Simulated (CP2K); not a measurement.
# Two attempts at Si3NH9 (trisilylamine)

Wanted: energy and gradient of Si3NH9 (trisilylamine), GFN1-xTB.

Program for the calculation: CP2K 2026.2.

3 further runs of the same task are left out: 3 set aside as unsound or not needed.

### Step 1. The molecule

Si3NH9 has 13 atoms, charge 0, and is taken as a singlet. As SMILES, `[SiH3]N([SiH3])[SiH3]`. Geometry: relaxed at GFN2-xTB.

Bond lengths: Si1–N2 1.745 Å, N2–Si3 1.744 Å, N2–Si4 1.745 Å, Si1–H5 1.461 Å, Si1–H6 1.462 Å, Si1–H7 1.468 Å, Si3–H8 1.461 Å, Si3–H9 1.468 Å, Si3–H10 1.461 Å, Si4–H11 1.461 Å, Si4–H12 1.461 Å, Si4–H13 1.468 Å. Some angles: Si1–N2–Si3 119.2°, Si1–N2–Si4 119.2°, Si3–N2–Si4 119.6°, N2–Si1–H5 107.6°, N2–Si1–H6 107.5°, N2–Si1–H7 110.5°, N2–Si3–H8 107.6°, N2–Si3–H9 110.5°, N2–Si3–H10 107.6°, N2–Si4–H11 107.5°.

### Step 2. The input as first written

The input, calc.inp:

```
&GLOBAL
 PROJECT_NAME calc
 RUN_TYPE ENERGY_FORCE
 PRINT_LEVEL MEDIUM
&END GLOBAL

&FORCE_EVAL
 METHOD Quickstep
 &DFT
  CHARGE 4
  MULTIPLICITY 1
  &QS
   METHOD XTB
   EPS_DEFAULT 1.0E-10
   &XTB
    GFN_TYPE 1
    CHECK_ATOMIC_CHARGES F
   &END XTB
  &END QS
  &POISSON
   PERIODIC NONE
   POISSON_SOLVER ANALYTIC
  &END POISSON
  &SCF
   SCF_GUESS ATOMIC
   EPS_SCF 1.0E-07
   MAX_SCF 50
   &DIAGONALIZATION
    ALGORITHM STANDARD
   &END DIAGONALIZATION
   &MIXING
    METHOD BROYDEN_MIXING
    ALPHA 0.3
    NBUFFER 8
   &END MIXING
  &END SCF
  &PRINT
   &MOMENTS
    PERIODIC F
    REFERENCE COM
    MAX_MOMENT 1
   &END MOMENTS
   &MO ON
    ENERGIES T
    OCCUPATION_NUMBERS T
    NDIGITS 6
    &EACH
     QS_SCF 0
    &END EACH
    ADD_LAST NUMERIC
   &END MO
   &HIRSHFELD OFF
   &END HIRSHFELD
  &END PRINT
 &END DFT
 &SUBSYS
  &CELL
   ABC [angstrom] 13.9 15.1 14
   PERIODIC NONE
  &END CELL
  &COORD
   Si    -0.528640     1.428300    -0.834520
   N     -0.133580    -0.010330     0.069750
   Si     0.772660     0.137390     1.552880
   Si    -0.267360    -1.567360    -0.706380
   H     -1.680270     1.116200    -1.678470
   H     -0.855670     2.478030     0.128530
   H      0.608790     1.841150    -1.665150
   H      0.529990    -1.069450     2.340140
   H      2.206160     0.274660     1.268720
   H      0.284120     1.323790     2.252050
   H     -1.471030    -1.544580    -1.534480
   H     -0.377400    -2.575640     0.345400
   H      0.912230    -1.832160    -1.538470
  &END COORD
  &TOPOLOGY
   &CENTER_COORDINATES
   &END CENTER_COORDINATES
  &END TOPOLOGY
 &END SUBSYS
 &PRINT
  &FORCES ON
  &END FORCES
 &END PRINT
&END FORCE_EVAL
```

Started as:

```console
OMP_NUM_THREADS=1 cp2k.psmp -i calc.inp -o calc.out
```

Log:

```text
CP2K| version string:                                       CP2K version 2026.2
 CP2K| Input file name                                                  calc.inp

[... 51 lines left out ...]
 xTB| tblite SCC mixer max weight:                                     1.000E+05
[... 126 lines left out ...]
  Step     Update method      Time    Convergence         Total energy    Change
[... 55 lines left out ...]
  Repulsive potential energy:                                   0.11908032615861
[... 1 line left out ...]
  DFTB3 3rd order energy:                                       0.01771138945609
[... 3 lines left out ...]
  Total energy:                                               -11.37130805081457
[... 5 lines left out ...]
 *  \___/     SCF run NOT converged. To continue the calculation regardless,   *
 *    |             please set the keyword IGNORE_CONVERGENCE_FAILURE.         *
[... 5 lines left out ...]
 ===== Routine Calling Stack =====

            4 scf_env_do_scf
            3 qs_energies
            2 qs_forces
            1 CP2K

Program received signal SIGABRT: Process abort signal.

Backtrace for this error:
#0  0x53567d55f957 in ???
#1  0x53569de14cac in __pthread_kill_implementation
#2  0x53569ddbbfb7 in raise
#3  0x53569dda5d37 in abort
#4  0x53567dc32d83 in ???
#5  0x53567dc34297 in ???
#6  0x53567eb099ab in ???
#7  0x53567eb13c7b in ???
#8  0x53567e98555b in ???
#9  0x53567d814d13 in ???
#10  0x53567d60a0cf in ???
#11  0x53567dee745f in ???
#12  0x53567dee9d0b in ???
#13  0x53567d600db3 in ???
#14  0x53567d5fef13 in ???
#15  0x53569dda6573 in __libc_start_call_main
#16  0x53569dda6657 in __libc_start_main_impl
#17  0x53567d5ff06f in ???
#18  0xffffffffffffffff in ???
```

Wall time 0.35 s (1 thread of Arm Neoverse V2, shared host).

### Step 3. Reading the log

The run stopped without converging.

The log says `\___/     SCF run NOT converged. To continue the calculation regardless,`. What is wrong: the charge typed isn't that of the species meant. To mend it: charge 0 in place of 4.

### Step 4. Second attempt

The input, job.inp:

```
&GLOBAL
  PROJECT job
  RUN_TYPE ENERGY_FORCE
  PRINT_LEVEL MEDIUM
&END GLOBAL

&FORCE_EVAL
  METHOD QS
  &DFT
    ! Quickstep
    &QS
      METHOD XTB
      EPS_DEFAULT 1.0E-10
      &XTB
        GFN_TYPE 1
        CHECK_ATOMIC_CHARGES F
      &END XTB
    &END QS
    &POISSON
      PERIODIC NONE
      POISSON_SOLVER ANALYTIC
    &END POISSON
    &SCF
      SCF_GUESS ATOMIC
      EPS_SCF 1.0E-07
      MAX_SCF 80
      &DIAGONALIZATION
        ALGORITHM STANDARD
      &END DIAGONALIZATION
      &MIXING
        METHOD BROYDEN_MIXING
        ALPHA 0.3
        NBUFFER 8
      &END MIXING
    &END SCF
    ! extra output
    &PRINT
      &MOMENTS
        PERIODIC F
        REFERENCE COM
        MAX_MOMENT 1
      &END MOMENTS
      &MO ON
        ENERGIES T
        OCCUPATION_NUMBERS T
        NDIGITS 6
        &EACH
          QS_SCF 0
        &END EACH
        ADD_LAST NUMERIC
      &END MO
      &HIRSHFELD OFF
      &END HIRSHFELD
    &END PRINT
  &END DFT
  &SUBSYS
    &CELL
      ABC 13.9 15.1 14
      PERIODIC NONE
    &END CELL
    &COORD
      Si    -0.528640     1.428300    -0.834520
      N     -0.133580    -0.010330     0.069750
      Si     0.772660     0.137390     1.552880
      Si    -0.267360    -1.567360    -0.706380
      H     -1.680270     1.116200    -1.678470
      H     -0.855670     2.478030     0.128530
      H      0.608790     1.841150    -1.665150
      H      0.529990    -1.069450     2.340140
      H      2.206160     0.274660     1.268720
      H      0.284120     1.323790     2.252050
      H     -1.471030    -1.544580    -1.534480
      H     -0.377400    -2.575640     0.345400
      H      0.912230    -1.832160    -1.538470
    &END COORD
    &TOPOLOGY
      &CENTER_COORDINATES
      &END CENTER_COORDINATES
    &END TOPOLOGY
  &END SUBSYS
  &PRINT
    &FORCES ON
    &END FORCES
  &END PRINT
&END FORCE_EVAL
```

Started as:

```console
OMP_NUM_THREADS=1 cp2k.psmp job.inp > job.out
```

Log:

```text
CP2K| version string:                                       CP2K version 2026.2
[...]
 GLOBAL| Method name                                                        CP2K
[...]
 GLOBAL| Run type                                                   ENERGY_FORCE
[...]
                             - Atoms:                                         13
[...]
                             - Spherical basis functions:                     49
[...]
 Number of electrons:                                                         26
[...]
     1 NoMix/Diag. 0.30E+00    0.0     0.84610858       -13.5966199593 -1.36E+01
[...]
    30 Broy./Diag. 0.30E+00    0.0     0.00000002       -13.7132335988  5.06E-08
  *** SCF run converged in    30 steps ***
[...]
 TB_DIPOLE| Moment [Debye]          0.06811639       0.00807308      -0.04082324
 TB_DIPOLE| Derivative [a.u.]       0.00000000       0.00000000       0.00000000
[...]
 ENERGY| Total FORCE_EVAL ( QS ) energy [hartree]            -13.713233606743524
 FORCES| Atomic forces [hartree/bohr]
 FORCES|   Atom     x               y               z               |f|
 FORCES|      1 -2.28958899E-03  1.04041941E-02 -6.74286731E-03   1.26077648E-02
 FORCES|      2 -1.34490787E-03 -3.83405819E-04  6.76779686E-04   1.55364344E-03
 FORCES|      3  7.22248221E-03  1.14351154E-03  1.03847390E-02   1.27009713E-02
 FORCES|      4 -4.42552336E-04 -1.10013276E-02 -5.84897517E-03   1.24673803E-02
 FORCES|      5  2.45588113E-03  3.46028455E-03  9.47598985E-04   4.34774253E-03
 FORCES|      6  6.03040931E-05 -5.42500660E-04 -4.36759652E-03   4.40157277E-03
 FORCES|      7 -4.71020646E-03  3.29527481E-04  1.91738932E-03   5.09617651E-03
 FORCES|      8  2.09326083E-03  3.75159281E-03  4.93020029E-04   4.32426390E-03
 FORCES|      9 -4.16747876E-03 -3.18294589E-04  2.93115325E-03   5.10498286E-03
 FORCES|     10  2.76222437E-03 -3.14485334E-03  7.35290882E-04   4.24978101E-03
 FORCES|     11  2.98288774E-03 -2.82814343E-03  1.09698293E-03   4.25433733E-03
 FORCES|     12 -1.15238060E-04  9.04874020E-05 -4.30664954E-03   4.30914122E-03
 FORCES|     13 -4.50706790E-03 -9.61072472E-04  2.08313442E-03   5.05734815E-03
[...]
```

Wall time 0.38 s (1 thread of Arm Neoverse V2, shared host).

### Step 5. Outcome

Level: GFN1-xTB.

| quantity | value |
| --- | --- |
| total energy | -13.71323 Eh |
| dipole moment (from atomic charges alone) | 0.08 D |
| HOMO energy | -11.43 eV |
| dispersion energy | -14.31 kJ/mol |
| largest force on an atom | 0.653 eV/Å |

The dipole comes from point charges on the atoms alone, without atomic dipoles, so it is partial. The largest force is 0.65 eV/Å: the shape isn't a stationary point for this species at this level.
